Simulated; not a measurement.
# KTaO3: from a guess to a relaxed structure, part 3 of 3

Where does this trial cell of KTaO3 go when cell and atoms are let free?

DFT PBE, scalar-relativistic, plane waves, PAW. The steps go on from the part before.

## Step 5: Relaxation on the finer mesh

The end of the coarse run is made exact in the group found at a tolerance of 0.06 Å and reduced to its primitive cell.

Contents of input.yaml:

```yaml
crystal:
  lattice:
    - [4.7526835629, 0.0, 0.0]
    - [-2.3763417815, 4.1159447016, 0.0]
    - [0.0, 0.0, 5.6283003879]
  atoms:
    - { symbol: K, position: [0.0, 0.0, 0.0] }
    - { symbol: Ta, position: [0.0, 0.0, 0.5], spin: 2.48 }
    - { symbol: O, position: [0.5, 0.0, 0.0], spin: -0.56 }
    - { symbol: O, position: [0.0, 0.5, 0.0], spin: -0.56 }
    - { symbol: O, position: [0.5, 0.5, 0.0], spin: -0.56 }
basis:
  ecutwfc: 420
kpoints:
  mp_grid: { grid: [12, 12, 8] }
hamiltonian:
  xc: pbe
scf:
  occupations: { method: gaussian, width: 0.1 }
output:
  forces: true
  stress: true
  eigenvalues: true
  populations: true
magnetization:
  spin_polarized: true
relax:
  adjacent_minimum: "off"
  f_tol: 0.01
  max_steps: 80
  cell: { stress_tol: 0.05 }
```

Launch:

```console
$ dft run input.yaml --threads 1 --pin off --max-ram 2560MiB --backend cpu --events-out ev --progress --plain --runs-dir out
```

The log of the run:

```text
Warning: RAYON_NUM_THREADS=1 ignored (pool sized by the plan → 1); use --threads N
Engine: dft, x86_64-unknown-linux-gnu
Pseudopotentials: kind: paw
Pseudopotential: K, paw, valence charge 9, recommended cutoff 420 eV (normal), K.paw
Pseudopotential: Ta, paw, valence charge 13, recommended cutoff 420 eV (normal), Ta.paw
Pseudopotential: O, paw, valence charge 6, recommended cutoff 420 eV (normal), O.paw
Functional definition: PBE
  parameter kappa = 0.804
  parameter beta = 0.06672455060314922
  exchange = pbe_x(kappa = kappa, mu = beta*pi^2/3)
  correlation = pbe_c(beta = beta)
Crystal: 5 atoms, lattice volume = 110.100 Å³
Basis set: ecut = 420 eV, 2161 PW (Γ), exchange–correlation on 64×64×80 points (8 copies of the dense FFT grid, shifted against one another)
Bands: 28, of which v1, the nominal top of the filled ones, is band 20 counted from 1 (19 counted from 0)
Symmetry: 24 space group operations
Space group: P6/mmm (ITA 191), of the structure as read, at distance tolerance 4.8e-5 Å
Magnetic group: BNS 191.233 (UNI 1463), of the structure as read, at distance tolerance 4.8e-5 Å
k-points: 95 of 1152
Non-local potential: K, projectors of the file, l = 0: 3, l = 1: 2, l = 2: 2
Non-local potential: Ta, projectors of the file, l = 0: 3, l = 1: 2, l = 2: 2, l = 3: 1
Non-local potential: O, projectors of the file, l = 0: 2, l = 1: 2, l = 2: 1
PAW form: soft (Blöchl's): semilocal exchange-correlation on the pseudo side does not see the compensation charge
PAW one-centre angular grid: K, 110 points (default); XC on 64 Gauss nodes
PAW one-centre angular grid: Ta, 590 points (default); XC on 64 Gauss nodes
PAW one-centre angular grid: O, 110 points (default); XC on 64 Gauss nodes
Initial density: superposition of atomic densities (chi_scale 0.1, normalization cell, long waves kept (reshape's long-wave potential 0.12 eV rms))
Starting moments: Σ|m| = 4.16 μB on 4 of 5 sites
Initial wavefunctions: pseudopotential atomic-orbital guess
Functional: x = pbe(κ = 0.804, μ = 0.2195149727645171), c = pbe(β = 0.06672455060314922)
SCF iter   1: F=—  HF=-13157.536291 eV  |F-HF|=—  |Δ(HF+E_count)|=         —  Δρ=8.11e-2 (↑8.11e-2 ↓6.61e-2)  dr2=3.73e1  dr2_m=2.48e-1  M=1.185 μB ∫|m|=5.078 μB  β_m=0.30  ethr=3.10e-3  ⟨swp⟩=7.5  Hψ=27129  notcnv=0
Mixer restart at iter 1: flushing history
preconditioner: auto → Kerker (q_TF=auto, 2.305 Å⁻¹)  [metal: Δε(μ)=0.000 eV  Ē_g=8.012 eV  σ=0.100 eV  W_gap=0.00  n_scr=22 (ndim 8)  ℏωp=19.4 eV  f_vac=0.025  D(μ)=8.16/eV (n_scr^D=84)]
spin=Collinear: Kerker preconditioning applied to the charge; magnetization (m = ρ↑ − ρ↓) channel mixes plain (no charge-response kernel on spin).
SCF iter   2: F=—  HF=-13154.842134 eV  |F-HF|=—  |Δ(HF+E_count)|=    2.69e0  Δρ=4.35e-2 (↑4.35e-2 ↓3.13e-2)  dr2=1.22e1  dr2_m=1.74e-1  M=1.525 μB ∫|m|=5.331 μB  β_m=0.45  ethr=3.10e-3  ⟨swp⟩=3.0  Hψ=11639  notcnv=0  defer=205
SCF iter   3: F=—  HF=-13152.370860 eV  |F-HF|=—  |Δ(HF+E_count)|=    2.47e0  Δρ=1.58e-2 (↑1.54e-2 ↓1.58e-2)  dr2=8.02e-1  dr2_m=2.39e-2  M=2.129 μB ∫|m|=5.433 μB  β_m=0.72  ethr=3.10e-3  ⟨swp⟩=3.0  Hψ=12156  notcnv=0  defer=196
SCF iter   4: F=—  HF=-13153.497736 eV  |F-HF|=—  |Δ(HF+E_count)|=    1.13e0  Δρ=8.53e-3 (↑8.53e-3 ↓3.87e-3)  dr2=4.29e-1  dr2_m=1.20e-2  M=2.253 μB ∫|m|=5.095 μB  β_m=0.86  ethr=2.00e-3  ⟨swp⟩=2.1  Hψ=10755  notcnv=0  defer=188
SCF iter   5: F=—  HF=-13153.569570 eV  |F-HF|=—  |Δ(HF+E_count)|=   7.18e-2  Δρ=4.99e-3 (↑4.99e-3 ↓2.52e-3)  dr2=1.67e-1  dr2_m=4.72e-3  M=2.247 μB ∫|m|=4.983 μB  β_m=0.93  ethr=1.07e-3  ⟨swp⟩=2.1  Hψ=7173  notcnv=0  defer=188
SCF iter   6: F=—  HF=-13153.532747 eV  |F-HF|=—  |Δ(HF+E_count)|=         —  Δρ=7.51e-3 (↑7.51e-3 ↓1.50e-3)  dr2=1.17e-1  dr2_m=1.54e-2  M=2.254 μB ∫|m|=5.221 μB  β_m=0.93  ethr=4.17e-4  ⟨swp⟩=2.1  Hψ=8729  notcnv=0  defer=187
Mixer restart at iter 6: flushing history
SCF iter   7: F=—  HF=-13153.560016 eV  |F-HF|=—  |Δ(HF+E_count)|=   2.73e-2  Δρ=2.85e-3 (↑2.26e-3 ↓2.85e-3)  dr2=2.95e-2  dr2_m=1.63e-3  M=2.283 μB ∫|m|=5.301 μB  β_m=0.96  ethr=2.91e-4  ⟨swp⟩=2.0  Hψ=8719  notcnv=0  defer=186
SCF iter   8: F=—  HF=-13153.559371 eV  |F-HF|=—  |Δ(HF+E_count)|=   6.44e-4  Δρ=1.51e-3 (↑1.51e-3 ↓1.18e-3)  dr2=2.40e-3  dr2_m=1.42e-3  M=2.304 μB ∫|m|=5.230 μB  β_m=0.91  ethr=7.38e-5  ⟨swp⟩=2.0  Hψ=10002  notcnv=0  defer=186
SCF iter   9: F=—  HF=-13153.562152 eV  |F-HF|=—  |Δ(HF+E_count)|=   2.78e-3  Δρ=1.39e-3 (↑1.39e-3 ↓3.11e-4)  dr2=4.51e-3  dr2_m=6.53e-4  M=2.303 μB ∫|m|=5.196 μB  β_m=0.91  ethr=5.99e-6  ⟨swp⟩=2.4  Hψ=7888  notcnv=0  defer=186
SCF iter  10: F=—  HF=-13153.563112 eV  |F-HF|=—  |Δ(HF+E_count)|=   9.61e-4  Δρ=2.92e-4 (↑2.92e-4 ↓1.95e-4)  dr2=3.10e-4  dr2_m=3.04e-5  M=2.301 μB ∫|m|=5.209 μB  β_m=0.95  ethr=5.99e-6  ⟨swp⟩=2.0  Hψ=6380  notcnv=0  defer=186
SCF iter  11: F=—  HF=-13153.563422 eV  |F-HF|=—  |Δ(HF+E_count)|=   3.09e-4  Δρ=1.73e-4 (↑1.73e-4 ↓7.95e-5)  dr2=8.39e-5  dr2_m=1.13e-5  M=2.303 μB ∫|m|=5.211 μB  β_m=0.98  ethr=7.75e-7  ⟨swp⟩=2.0  Hψ=6581  notcnv=0  defer=186
SCF iter  12: F=—  HF=-13153.563447 eV  |F-HF|=—  |Δ(HF+E_count)|=   2.51e-5  Δρ=4.03e-5 (↑4.03e-5 ↓1.77e-5)  dr2=2.13e-6  dr2_m=4.09e-7  M=2.304 μB ∫|m|=5.215 μB  β_m=0.99  ethr=2.10e-7  ⟨swp⟩=2.1  Hψ=7826  notcnv=0  defer=186
SCF iter  13: F=—  HF=-13153.563451 eV  |F-HF|=—  |Δ(HF+E_count)|=   4.10e-6  Δρ=1.46e-5 (↑1.46e-5 ↓3.82e-6)  dr2=1.65e-7  dr2_m=5.59e-8  M=2.305 μB ∫|m|=5.215 μB  β_m=0.99  ethr=5.32e-9  ⟨swp⟩=2.2  Hψ=9087  notcnv=0  defer=186
iter 14 did not close the SCF: its close was put off until two iterations running show no level that it waits for move by more than its bar (scf_convergence_deferred on its scf_iter line)
SCF iter  14: F=-13153.563451 eV  HF=-13153.563451 eV  |F-HF|=2.60e-9  |Δ(HF+E_count)|=   2.21e-7  Δρ=2.80e-6 (↑2.80e-6 ↓1.35e-6)  dr2=1.72e-8  dr2_m=1.93e-9  M=2.305 μB ∫|m|=5.215 μB  β_m=1.00  ethr=2.50e-10  ⟨swp⟩=6.3  Hψ=24384  notcnv=0
SCF iter  15: F=-13153.563451 eV  HF=-13153.563451 eV  |F-HF|=2.18e-11  |Δ(HF+E_count)|=   1.34e-8  Δρ=1.35e-6 (↑1.35e-6 ↓3.74e-7)  dr2=2.48e-9  dr2_m=4.52e-10  M=2.305 μB ∫|m|=5.215 μB  ethr=4.30e-11  ⟨swp⟩=2.4  Hψ=16368  notcnv=0
SCF 1 converged in 15 iterations: F = -13153.563451 eV  dr2 = 2.48e-9
relax step   1: F+E_penalty+E_count = -13153.56345103 eV  Δ(F+E_penalty+E_count) = +0.000e0 eV  max|allowed force component| = 2.945e-30 eV/Å  Δτ_max = 0.0000 Å  P = -0.317 GPa  Ω = 110.100 Å³  (15 SCF iters, dr2 threshold 1.00e-7 eV, accepted)
[... from here on, the SCF cycles and remarks between the steps are left out ...]
relax step   2: F+E_penalty+E_count = -13153.56929705 eV  Δ(F+E_penalty+E_count) = -5.846e-3 eV  max|allowed force component| = 3.471e-29 eV/Å  Δτ_max = 0.0000 Å  P = -0.224 GPa  Ω = 109.218 Å³  energy of the carried Pulay correction = +1.976e-3 eV  (9 SCF iters, dr2 threshold 5.00e-7 eV, accepted)
relax step   3: F+E_penalty+E_count = -13153.57737766 eV  Δ(F+E_penalty+E_count) = -8.081e-3 eV  max|allowed force component| = 9.483e-30 eV/Å  Δτ_max = 0.0000 Å  P = +0.014 GPa  Ω = 107.154 Å³  energy of the carried Pulay correction = +6.657e-3 eV  (9 SCF iters, dr2 threshold 5.00e-7 eV, accepted)
relax step   4: F+E_penalty+E_count = -13153.57699279 eV  Δ(F+E_penalty+E_count) = +3.849e-4 eV  max|allowed force component| = 7.889e-29 eV/Å  Δτ_max = 0.0000 Å  P = -0.003 GPa  Ω = 107.338 Å³  energy of the carried Pulay correction = +6.234e-3 eV  (9 SCF iters, dr2 threshold 1.13e-8 eV, accepted)
relax step   5: F+E_penalty+E_count = -13153.57206574 eV  Δ(F+E_penalty+E_count) = +4.927e-3 eV  max|allowed force component| = 7.952e-29 eV/Å  Δτ_max = 0.0000 Å  P = -0.088 GPa  Ω = 107.338 Å³  stress off target by 1.54e-1 GPa  SCF on the basis re-selected at this cell (its energy is not comparable with the rows above)  (11 SCF iters)
relax step   6: F+E_penalty+E_count = -13153.57340946 eV  Δ(F+E_penalty+E_count) = -1.344e-3 eV  max|allowed force component| = 5.903e-30 eV/Å  Δτ_max = 0.0000 Å  P = -0.017 GPa  Ω = 106.834 Å³  energy of the carried Pulay correction = +1.124e-3 eV  (9 SCF iters, dr2 threshold 5.94e-8 eV, accepted)
relax step   7: F+E_penalty+E_count = -13153.57230061 eV  Δ(F+E_penalty+E_count) = +1.109e-3 eV  max|allowed force component| = 9.249e-30 eV/Å  Δτ_max = 0.0000 Å  P = -0.027 GPa  Ω = 106.834 Å³  stress off target by 3.12e-2 GPa  SCF on the basis re-selected at this cell (its energy is not comparable with the rows above)  (10 SCF iters)
basis re-selected at this cell: Δ(F+E_penalty+E_count) = +1.109e-3 eV, ΔP = -0.010 GPa vs the last step (what re-selecting the basis moved, of the pressure what is left beyond the Pulay correction that the steps carried, after the strain that the cell walked since its last selection, with what the two solves' SCF thresholds leave and, on support functions, any second-order correction that the steps lacked; it is no measure of the basis error at this ecutwfc). This SCF's stress stands 3.12e-2 GPa from its target on what of the cell is left free (relax.cell.stress_tol is 5.00e-2 GPa) and its largest allowed force component is 9.25e-30 eV/Å (relax.f_tol is 1.00e-2 eV/Å): within both
SCF converged after 10 iterations
Magnetization: 2.3319 μB (21.1660 up, 18.8340 down)
Absolute magnetization: 5.1091 μB (∫|ρ↑−ρ↓|, with the PAW one-centre terms)
Spin contamination: 1.1922 ħ² per cell (⟨S²⟩ above its minimum at these occupations)
Per-site moments (μB) at R_I (Å): [(0.04673852515495042, 0.9790391972608469), (2.1428983223150846, 1.1291727372347915), (-0.4462199429017954, 0.9790391972608469), (-0.446219942901795, 0.9790391972608469), (-0.44621994290179506, 0.9790391972608469)]
Free energy (F): -13153.572301 eV
Harris-Foulkes:  -13153.572301 eV  (|F-HF|=3.64e-12)
Internal energy: -13153.538754 eV  (E = F + TS)
E sigma→0 (E₀):  -13153.555527 eV
Entropy (-TS):   -0.033547 eV (-6.709 meV/atom)
Fermi energy:    3.829446 eV
--- Per-component energies (eV) ---
  E_band       = -443.382057
  E_kinetic    = 1125.816674
  E_local      = -3105.946417  (includes V_loc(G=0)·N_el)
  E_nonlocal   = 174.221586
  E_hartree    = 1121.151099
  E_xc         = -564.990994
  E_vxc        = -637.989332  (∫ρ·V_xc dr)
  E_paw        = -9647.139596  (= ΣΔE_a)
  E_vpaw       = -241.793631  (= ΣTr[D̂ρ^β])
  E_aug_tail   = 0.006886  (compensation charges beyond the density's cutoff)
  E_ewald      = -2256.657991
  E_smearing   = -0.033547  (= −TS)
  E_closure    = 0.000000  (closes the sum)
  Σ components = -13153.572301   (vs F -13153.572301, Δ=0.00e0)
--- Forces (eV/Å), atoms counted from 1 ---
  atom   1  K      0.00000000    -0.00000000     0.00000000
  atom   2  Ta     0.00000000     0.00000000     0.00000000
  atom   3  O     -0.00000000     0.00000000     0.00000000
  atom   4  O      0.00000000    -0.00000000     0.00000000
  atom   5  O     -0.00000000    -0.00000000     0.00000000
  max |Σ_I F_I| component: 5.08e-30 eV/Å
--- Stress (GPa, compression-positive) ---
       -0.031213       0.000000       0.000000
       -0.000000      -0.031213       0.000000
        0.000000       0.000000      -0.019690
  P = ⅓ Tr σ = -0.0274 GPa (-0.274 kbar)
--- Band table (eV; the first three rows and the last of 190) ---
  k-point 0 ↑: bands = ["-65.4694", "-32.2054", "-32.1217", "-32.1217", "-24.0311", "-12.9571", "-11.2799", "-11.2799", "-8.2969", "-7.7336", "-7.7336", "0.0166", "1.3550", "1.7862", "2.6486", "2.6486", "2.9847", "3.3760", "3.3760", "3.4786", "3.4786", "3.5306", "3.5306", "4.6811", "5.4302", "5.4302", "10.4576", "10.8165"]
[... 3 lines left out ...]
--- Relaxed structure (5 steps of the walk, 5 accepted, 2 SCFs on fresh bases) ---
  F+E_penalty+E_count = -13153.57230061 eV   max|allowed force component| = 9.249e-30 eV/Å   (the final SCF, on the basis selected at the relaxed cell)
  cell:  # Å, volume = 106.8340 Å³
    - [4.746856713991986, 2.8832089307884472e-11, 0.0]
    - [-2.373428357020962, 4.110898502427367, 0.0]
    - [0.0, 0.0, 5.47477690780505]
  atoms:
    - { symbol: K, position: [1.0250164258087716e-38, -1.325162066852817e-37, 0.0] }
    - { symbol: Ta, position: [-1.668883898772121e-36, -2.356351399321854e-36, 0.5] }
    - { symbol: O, position: [0.5, 4.0389678347315804e-28, 0.0] }
    - { symbol: O, position: [-5.551115123125783e-17, 0.5, 0.0] }
    - { symbol: O, position: [0.5, 0.5, 0.0] }
--- Löwdin populations: 5 sites ---
  site symbol       q [e]    m [muB]
     0      K      8.2116     0.0737
     1     Ta     12.1980     3.5896
     2      O      6.4529    -0.4714
     3      O      6.4529    -0.4714
     4      O      6.4529    -0.4714
  spilling = 0.005790 (of n_electrons = 40.000000)
```

Run time: 8.9 min. Hardware: 1 thread of Intel Xeon at 2.50GHz (Skylake/Cascade Lake), shared host; peak memory 0.73 GiB.

Step by step:

```
step  energy from step 1 (eV/cell)  largest force component (eV/Å)  pressure (GPa)  volume (Å³)
   1                        0.0000                          0.0000           -0.32       110.10
   2                       -0.0058                          0.0000           -0.22       109.22
   3                       -0.0139                          0.0000            0.01       107.15
   4                       -0.0135                          0.0000            0.00       107.34
   5                       -0.0086                          0.0000           -0.09       107.34
   6                       -0.0100                          0.0000           -0.02       106.83
   7                       -0.0089                          0.0000           -0.03       106.83
```

Step 1 is the start. Steps 5, 7 each repeat the geometry before them on a plane-wave basis chosen anew, so the energy can jump there without any move.

|  | before | after | change |
| --- | --- | --- | --- |
| a (Å) | 4.753 | 4.747 | -0.1 % |
| b (Å) | 4.753 | 4.747 | -0.1 % |
| c (Å) | 5.628 | 5.475 | -2.7 % |
| volume (Å³/atom) | 22.02 | 21.37 | -3.0 % |
| shortest distance (Å) | 2.376 | 2.373 | -0.1 % |
| space group (0.01 Å) | P6/mmm | P6/mmm | same |

Forces and stress were held to the start's 24 operations: a distortion of lower symmetry was not tested.

By site:

```
atom  moment in the atom's sphere (μB)  Löwdin electrons
  K1                              0.05              8.21
 Ta2                              2.14             12.20
  O3                             -0.45              6.45
  O4                             -0.45              6.45
  O5                             -0.45              6.45
```

The Löwdin counts miss 0.23 of the 40 electrons, which the atomic orbitals do not span, so they are no charges.

## Step 6: Outcome

The summary covers parts 1 to 3. Changes of volume or cell count from the first structure of part 1.

```
                                                              quantity                                                                       value
                                symmetry at the end (tolerance 0.05 Å)                                                space group P6/mmm (No. 191)
                                                     conventional cell  a = 4.747 Å, b = 4.747 Å, c = 5.475 Å, α = 90.00°, β = 90.00°, γ = 120.00°
                                                                volume                                                               21.37 Å³/atom
energy over the elements (uncorrected; H, N, O, F and Cl as molecules)                                                               +2.28 eV/atom
                                                       gap on the mesh                                                                none (metal)
                                                          total moment                                                                2.33 μB/cell
```

The symmetry goes from space group P-62m (No. 189) to space group P6/mmm (No. 191), and the volume per atom grows by 8.0 % from the first guess. The formation energy is positive, so the separate elements lie lower. No finished test with a distortion of lower symmetry is shown, so the end may be a saddle point. Spin-orbit coupling is left out for Ta. Other magnetic orders were not searched.
